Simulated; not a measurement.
# SnPb5Se6: further runs on a relaxed guess, part 2 of 4

The task, for SnPb5Se6: see whether it has a gap, which orbitals make up the states near it and how charge is shared, tighten the relaxation and compute its phonons.

DFT PBE, scalar-relativistic, plane waves, PAW. The steps go on from the part before.

### 3 Variant: mp_grid.shift [0.5, 0.5, 0.5]

input.yaml

```yaml
crystal:
  lattice:
    - [4.3795442, 0.0, 0.0]
    - [0.0, 4.3795442, 0.0]
    - [0.0, 0.0, 18.5814228]
  atoms:
    - { symbol: Sn, position: [0.0, 0.0, 0.0] }
    - { symbol: Pb, position: [0.5, 0.5, 0.834572] }
    - { symbol: Pb, position: [0.0, 0.0, 0.667621] }
    - { symbol: Pb, position: [0.5, 0.5, 0.5] }
    - { symbol: Pb, position: [0.0, 0.0, 0.332379] }
    - { symbol: Pb, position: [0.5, 0.5, 0.165428] }
    - { symbol: Se, position: [0.0, 0.0, 0.836436] }
    - { symbol: Se, position: [0.5, 0.5, 0.667108] }
    - { symbol: Se, position: [0.0, 0.0, 0.5] }
    - { symbol: Se, position: [0.5, 0.5, 0.332892] }
    - { symbol: Se, position: [0.0, 0.0, 0.163564] }
    - { symbol: Se, position: [0.5, 0.5, 0.0] }
basis:
  ecutwfc: 420
kpoints:
  mp_grid: { grid: [8, 8, 2], shift: [0.5, 0.5, 0.5] }
hamiltonian:
  xc: pbe
scf:
  occupations: { method: gaussian, width: 0.01 }
output:
  forces: true
  eigenvalues: true
  stress: true
```

Started as:

```bash
dft run input.yaml --threads 4 --pin off --max-ram 8192MiB --backend cpu --events-out ev --progress --plain --runs-dir out
```

Standard output (excerpt; [...] marks lines left out):

```text
Warning: RAYON_NUM_THREADS=4 ignored (pool sized by the plan → 4); use --threads N
[...]
Pseudopotentials: kind: paw
Pseudopotential: Sn, paw, valence charge 14, recommended cutoff 420 eV (normal), Sn.paw
Pseudopotential: Pb, paw, valence charge 14, recommended cutoff 420 eV (normal), Pb.paw
Pseudopotential: Se, paw, valence charge 16, recommended cutoff 420 eV (normal), Se.paw
Functional definition: PBE
[...]
Crystal: 12 atoms, lattice volume = 356.399 Å³
[...]
  atom   5  Pb    -0.00000000     0.00000000     0.00441301
  atom   6  Pb     0.00000000     0.00000000     0.00052218
  atom   7  Se     0.00000000     0.00000000     0.00450234
  atom   8  Se     0.00000000     0.00000000    -0.00261528
[...]
--- Stress (GPa, compression-positive) ---
        0.035508       0.000000       0.000000
        0.000000       0.035508       0.000000
        0.000000       0.000000      -0.004052
  P = ⅓ Tr σ = 0.0223 GPa (0.223 kbar)
--- Band table (eV; the first three rows and the last of 10) ---
[...]
```

Run time: 5.8 s. Hardware: 4 threads of Intel Xeon Platinum 8375C at 2.90GHz (Ice Lake), shared host; peak memory 1.2 GiB.

```
    run     ending  energy change  pressure (GPa)  gap (eV)  force (eV/Å)  cycles   time
 step 2  converged              0             0.0      0.08          0.00       7   65 s
variant  converged  +0.3 meV/atom             0.0      0.86          0.00       7  5.8 s
```

Changing the k-point mesh moves the energy by +0.3 meV/atom, and the gap on the mesh goes from 0.08 to 0.86 eV. Sampling errors of the energy have no fixed sign. A gap read on a mesh depends on which points the mesh holds, and a coarse mesh shifts the density too.

(Continued in part 3 of 4.)
